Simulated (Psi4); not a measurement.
**C2H6AlCl (dimethylaluminum chloride): B3LYP/6-31G(d) (spherical functions, sweep point 4)**

What is the vertical singlet–triplet gap of C2H6AlCl (dimethylaluminum chloride) at B3LYP/6-31G* (spherical functions, sweep point 4)? 

Program for the calculation: Psi4 1.11.

### Step 1. The system as given

C2H6AlCl has 10 atoms, charge 0, and is taken as a singlet. SMILES: `[CH3][Al]([CH3])[Cl]`. Geometry: relaxed at PBE0-D4/def2-TZVP.

Bond lengths: C1–Al2 1.942 Å, Al2–C3 1.942 Å, Al2–Cl4 2.114 Å, C1–H5 1.092 Å, C1–H6 1.095 Å, C1–H7 1.095 Å, C3–H8 1.095 Å, C3–H9 1.093 Å, C3–H10 1.094 Å. Some angles: C1–Al2–C3 125.8°, C1–Al2–Cl4 117.8°, C3–Al2–Cl4 116.4°, Al2–C1–H5 112.5°, Al2–C1–H6 110.7°, Al2–C1–H7 110.7°, Al2–C3–H8 110.7°, Al2–C3–H9 112.6°, Al2–C3–H10 110.7°, H5–C1–H6 108.1°.

### Step 2. A single-point energy at B3LYP/6-31G(d) (spherical functions, sweep point 4)

Contents of calc.inp:

```
memory 1600 MB

molecule system {
  0 1
  C     -0.517700     1.358200    -0.989200
  Al    -0.252300    -0.446600    -0.322400
  C      0.742200    -0.932200     1.273500
  Cl    -1.112300    -2.038200    -1.415400
  H     -1.121400     1.383800    -1.898300
  H     -1.010200     1.981400    -0.235400
  H      0.443800     1.835600    -1.206000
  H      0.102400    -1.471200     1.979300
  H      1.158700    -0.063300     1.788800
  H      1.566900    -1.607500     1.025200
  symmetry c1
}

set {
  puream               true
  scf_type             pk
  dft_radial_points    99
  dft_spherical_points 590
}

e, wfn = energy("b3lyp/6-31G*", return_wfn=True)
```

Command:

```
$ psi4 -n 1 calc.inp calc.out
```

calc.out:

```text
[...]
  Running in c1 symmetry.
[...]
  Nuclear repulsion =  189.762243294910661
[...]
  Multiplicity = 1
[...]
  Nalpha       = 24
  Nbeta        = 24
[...]
    Number of basis functions: 76
[...]
   @RKS iter   1:  -782.07261764481200   -2.62328e-01   1.23631e-02 ADIIS/DIIS
[...]
   @RKS iter   8:  -782.53892083777919   -9.21330e-09   5.39132e-07 DIIS
[...]
    Orbital Energies [Eh]
    ---------------------
    Doubly Occupied:
       1A   -101.494489     2A    -56.046852     3A    -10.155008
       4A    -10.154593     5A     -9.428751     6A     -7.187566
       7A     -7.184542     8A     -7.183480     9A     -4.142479
      10A     -2.699698    11A     -2.694326    12A     -2.690246
      13A     -0.794639    14A     -0.687486    15A     -0.679159
      16A     -0.410358    17A     -0.402401    18A     -0.402075
      19A     -0.396853    20A     -0.395698    21A     -0.324015
      22A     -0.319662    23A     -0.318350    24A     -0.275833
[...]
  @RKS Final Energy:  -782.53892083777919
   => Energetics <=
    Nuclear Repulsion Energy =            189.7622432949106610
    One-Electron Energy =               -1457.0843336084572002
    Two-Electron Energy =                 533.2689433988948622
    DFT Exchange-Correlation Energy =     -48.4857739231274181
    Empirical Dispersion Energy =           0.0000000000000000
    VV10 Nonlocal Energy =                  0.0000000000000000
    Total Energy =                       -782.5389208377791874
[...]
 Multipole Moments:
 ------------------------------------------------------------------------------------
     Multipole            Electronic (a.u.)      Nuclear  (a.u.)        Total (a.u.)
 ------------------------------------------------------------------------------------
 L = 1.  Multiply by 2.5417464519 to convert [e a0] to [Debye]
 Dipole X            :         -3.6592634            4.0419775            0.3827141
 Dipole Y            :         -6.6395772            7.3400190            0.7004419
 Dipole Z            :         -4.6621729            5.1492524            0.4870795
 Magnitude           :                                                    0.9350590
[...]
```

It took 18 s on 1 thread of Intel Xeon Platinum 8259CL at 2.50GHz (Skylake/Cascade Lake), shared host; peak memory 0.78 GiB.

### Step 3. The triplet, same level

Contents of input.inp:

```
memory 1.6 GB

molecule system {
  0 3
  C     -0.517700     1.358200    -0.989200
  Al    -0.252300    -0.446600    -0.322400
  C      0.742200    -0.932200     1.273500
  Cl    -1.112300    -2.038200    -1.415400
  H     -1.121400     1.383800    -1.898300
  H     -1.010200     1.981400    -0.235400
  H      0.443800     1.835600    -1.206000
  H      0.102400    -1.471200     1.979300
  H      1.158700    -0.063300     1.788800
  H      1.566900    -1.607500     1.025200
  symmetry c1
}

set basis 6-31G*
set reference uks
set puream true
set scf_type pk
set dft_radial_points 99
set dft_spherical_points 590
set maxiter 100

energy_value, wavefunction = energy("b3lyp", return_wfn=True)
```

Command:

```
$ psi4 -n 1 input.inp input.out
```

input.out:

```text
[...]
  Running in c1 symmetry.
[...]
  Nuclear repulsion =  189.762243294910661
[...]
  Multiplicity = 3
[...]
  Nalpha       = 25
  Nbeta        = 23
[...]
    Number of basis functions: 76
[...]
   @UKS iter   1:  -781.76011675163431    5.01732e-02   1.27517e-02 ADIIS/DIIS
[...]
   @UKS iter  11:  -782.34191782862615   -2.36577e-08   4.24880e-07 DIIS
[...]
   @S^2 Observed:                2.003974746E+00
[...]
    Orbital Energies [Eh]
    ---------------------
    Alpha Occupied:
       1A   -101.505380     2A    -56.028449     3A    -10.210209
       4A    -10.209768     5A     -9.438652     6A     -7.197519
       7A     -7.196449     8A     -7.192779     9A     -4.128462
      10A     -2.681993    11A     -2.681733    12A     -2.680823
      13A     -0.802834    14A     -0.729563    15A     -0.721633
      16A     -0.440306    17A     -0.433903    18A     -0.432668
      19A     -0.429136    20A     -0.427997    21A     -0.351002
      22A     -0.350135    23A     -0.321317    24A     -0.318284
      25A     -0.085358
    Alpha Virtual:
[...]
  @UKS Final Energy:  -782.34191782862615
   => Energetics <=
    Nuclear Repulsion Energy =            189.7622432949106610
    One-Electron Energy =               -1456.3166871186876961
    Two-Electron Energy =                 532.6288457675141217
    DFT Exchange-Correlation Energy =     -48.4163197723631882
    Empirical Dispersion Energy =           0.0000000000000000
    VV10 Nonlocal Energy =                  0.0000000000000000
    Total Energy =                       -782.3419178286261513
  UHF NO Occupations:
  HONO-2 :   23  A 1.9990292
  HONO-1 :   24  A 1.0000000
[...]
 Multipole Moments:
 ------------------------------------------------------------------------------------
     Multipole            Electronic (a.u.)      Nuclear  (a.u.)        Total (a.u.)
 ------------------------------------------------------------------------------------
 L = 1.  Multiply by 2.5417464519 to convert [e a0] to [Debye]
 Dipole X            :         -3.5160535            4.0419775            0.5259240
 Dipole Y            :         -6.3966760            7.3400190            0.9433430
 Dipole Z            :         -4.4839249            5.1492524            0.6653275
 Magnitude           :                                                    1.2685239
[...]
```

It took 35 s on 1 thread of Intel Xeon Platinum 8259CL at 2.50GHz (Skylake/Cascade Lake), shared host; peak memory 0.78 GiB.

### Step 4. Outcome

At B3LYP/6-31G* (spherical functions, sweep point 4):

```
                                        quantity          value
                           singlet: total energy  -782.53892 Eh
                          singlet: dipole moment         2.38 D
                            singlet: HOMO energy       -7.51 eV
                            singlet: LUMO energy       -0.78 eV
                          singlet: HOMO–LUMO gap        6.73 eV
                           triplet: total energy  -782.34192 Eh
                          triplet: dipole moment         3.22 D
     triplet: HOMO energy (highest over α and β)       -2.32 eV
                                   triplet: ⟨S²⟩          2.004
vertical energy of the triplet above the singlet       5.361 eV
```

What this shows: At this shape the triplet lies 5.36 eV (517 kJ/mol) above the singlet.
